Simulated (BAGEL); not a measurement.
# HF/6-31G(d) (density fitting with qzvpp-jkfit, spherical functions) run of KNH2 (SMILES [NH2][K])

What is the vertical ionisation energy of KNH2 at HF/6-31G* (density fitting with qzvpp-jkfit, spherical functions)? 

The results are computed with BAGEL 1.2.2.

1 further run of the same task is left out (it didn't finish).

## (1) The structure to begin with

KNH2 has 4 atoms, charge 0, and is taken as a singlet. As SMILES, `[NH2][K]`. The coordinates come from a PBE0-D4/def2-TZVP relaxation.

Bond lengths: N1–K2 2.387 Å, N1–H3 1.018 Å, N1–H4 1.018 Å. Angles: K2–N1–H3 128.4°, K2–N1–H4 128.4°, H3–N1–H4 103.1°.

## (2) A single-point energy at HF/6-31G(d) (density fitting with qzvpp-jkfit, spherical functions)

File calc.json:

```json
{ "bagel" : [

{
  "title" : "molecule",
  "basis" : "6-31gs.json",
  "df_basis" : "qzvpp-jkfit",
  "angstrom" : "true",
  "geometry" : [
    { "atom" : "N", "xyz" : [      -0.218900,       0.035500,      -0.153100 ] },
    { "atom" : "K", "xyz" : [       1.762300,      -0.394400,       1.107100 ] },
    { "atom" : "H", "xyz" : [      -1.148700,      -0.357700,      -0.023700 ] },
    { "atom" : "H", "xyz" : [      -0.339300,       0.656400,      -0.950600 ] }
  ]
},

{ "title" : "hf" },

{ "title" : "print", "file" : "orbitals.molden", "orbitals" : "true" }

]}
```

The basis set 6-31G* is read from a file made from the Basis Set Exchange's data (not shown).

On the command line:

```sh
$ BAGEL_NUM_THREADS=1 BAGEL calc.json > calc.out
```

Output:

```text
* using 1 threads per process

  ===============================================================
  ===============================================================

  *** Geometry ***

  { "atom" : "N", "xyz" : [     -0.413661,      0.067085,     -0.289317 ] },
  { "atom" : "K", "xyz" : [      3.330264,     -0.745308,      2.092116 ] },
  { "atom" : "H", "xyz" : [     -2.170728,     -0.675955,     -0.044787 ] },
  { "atom" : "H", "xyz" : [     -0.641184,      1.240416,     -1.796374 ] },

  Number of auxiliary basis functions:      273

  Since a DF basis is specified, we compute 2- and 3-index integrals:
    o Being stored without compression. Storage requirement is 0.005 GB

  Number of basis functions:       50
  Number of electrons      :       28

    * METHOD: MOLECULE                             0.06

  *** RHF ***

  === Nuclear Repulsion ===
    43.5332907805

      * DIIS with orbital gradients will be used.

  === RHF iteration (6-31gs.json) ===
      0       -654.43620650          0.03611677           0.01
      1       -654.50301288          0.03195965           0.01
      2       -654.69646659          0.00180092           0.01
      3       -654.69753872          0.00035397           0.01
      4       -654.69762585          0.00009360           0.01
      5       -654.69763293          0.00002258           0.01
      6       -654.69763334          0.00000617           0.01
      7       -654.69763336          0.00000159           0.01
      8       -654.69763336          0.00000055           0.01
      9       -654.69763336          0.00000013           0.01
     10       -654.69763336          0.00000003           0.01
     11       -654.69763336          0.00000001           0.01
    * SCF iteration converged.

    * Permanent dipole moment:
           (   -2.426427,     0.526632,    -1.543409) a.u.

    * METHOD: HF                                   0.17

    * METHOD: PRINT                                0.00

  ===============================================================
```

Wall time 0.38 s (1 thread of Arm Neoverse V2, shared host).

## (3) The doublet cation, same level

File input.json:

```json
{ "bagel": [

{
  "title": "molecule",
  "basis": "6-31gs.json",
  "df_basis": "qzvpp-jkfit",
  "angstrom": "true",
  "geometry": [
    { "atom": "N", "xyz": [   -0.218900,    0.035500,   -0.153100 ] },
    { "atom": "K", "xyz": [    1.762300,   -0.394400,    1.107100 ] },
    { "atom": "H", "xyz": [   -1.148700,   -0.357700,   -0.023700 ] },
    { "atom": "H", "xyz": [   -0.339300,    0.656400,   -0.950600 ] }
  ]
},
{ "title": "uhf", "charge": 1, "nopen": 1 },
{ "title": "print", "file": "orbitals.molden", "orbitals": "true" }

]}
```

The basis set 6-31G* is read from a file made from the Basis Set Exchange's data (not shown).

On the command line:

```sh
$ BAGEL_NUM_THREADS=1 BAGEL input.json > input.out
```

Output:

```text
* using 1 threads per process

  ===============================================================
  ===============================================================

  *** Geometry ***

  { "atom" : "N", "xyz" : [     -0.413661,      0.067085,     -0.289317 ] },
  { "atom" : "K", "xyz" : [      3.330264,     -0.745308,      2.092116 ] },
  { "atom" : "H", "xyz" : [     -2.170728,     -0.675955,     -0.044787 ] },
  { "atom" : "H", "xyz" : [     -0.641184,      1.240416,     -1.796374 ] },

  Number of auxiliary basis functions:      273

  Since a DF basis is specified, we compute 2- and 3-index integrals:
    o Being stored without compression. Storage requirement is 0.005 GB

  Number of basis functions:       50
  Number of electrons      :       28

    * METHOD: MOLECULE                             0.06

  *** Open-shell HF ***

  === Nuclear Repulsion ===
    43.5332907805

      * DIIS with orbital gradients will be used.

  === UHF iteration (6-31gs.json) ===
      0       -654.49613846          0.03185869           0.02
      1       -654.54200064          0.01118740           0.02
      2       -654.54851415          0.00493813           0.02
      3       -654.54980829          0.00060954           0.02
      4       -654.54994203          0.00012827           0.02
      5       -654.54996974          0.00002649           0.02
      6       -654.54997491          0.00001013           0.02
      7       -654.54997666          0.00000408           0.02
      8       -654.54997727          0.00000106           0.02
      9       -654.54997735          0.00000031           0.02
     10       -654.54997736          0.00000011           0.02
     11       -654.54997736          0.00000003           0.02
     12       -654.54997736          0.00000001           0.02
     13       -654.54997736          0.00000001           0.02
     14       -654.54997736          0.00000001           0.02
    * SCF iteration converged.

    * S^2 (UHF) is 0.7577

    * Permanent dipole moment:
           (   -0.250388,     0.054458,    -0.159232) a.u.

    * METHOD: UHF                                  0.33

    * METHOD: PRINT                                0.00

  ===============================================================
```

Wall time 0.54 s (1 thread of Arm Neoverse V2, shared host).

## (4) What came out

At HF/6-31G* (density fitting with qzvpp-jkfit, spherical functions):

| quantity | value |
| --- | --- |
| singlet KNH2: total energy | -654.69763 Eh |
| singlet KNH2: dipole moment | 7.43 D |
| singlet KNH2: HOMO energy | -6.34 eV |
| singlet KNH2: LUMO energy | 0.01 eV |
| singlet KNH2: HOMO–LUMO gap | 6.36 eV |
| doublet cation: total energy | -654.54998 Eh |
| doublet cation: ⟨S²⟩ | 0.758 |
| vertical ionisation energy (to the doublet cation) | 4.018 eV |

Removing an electron at fixed nuclei costs 4.02 eV (388 kJ/mol). The negative HOMO energy of the first species, 6.34 eV, lies 2.33 eV above that difference.
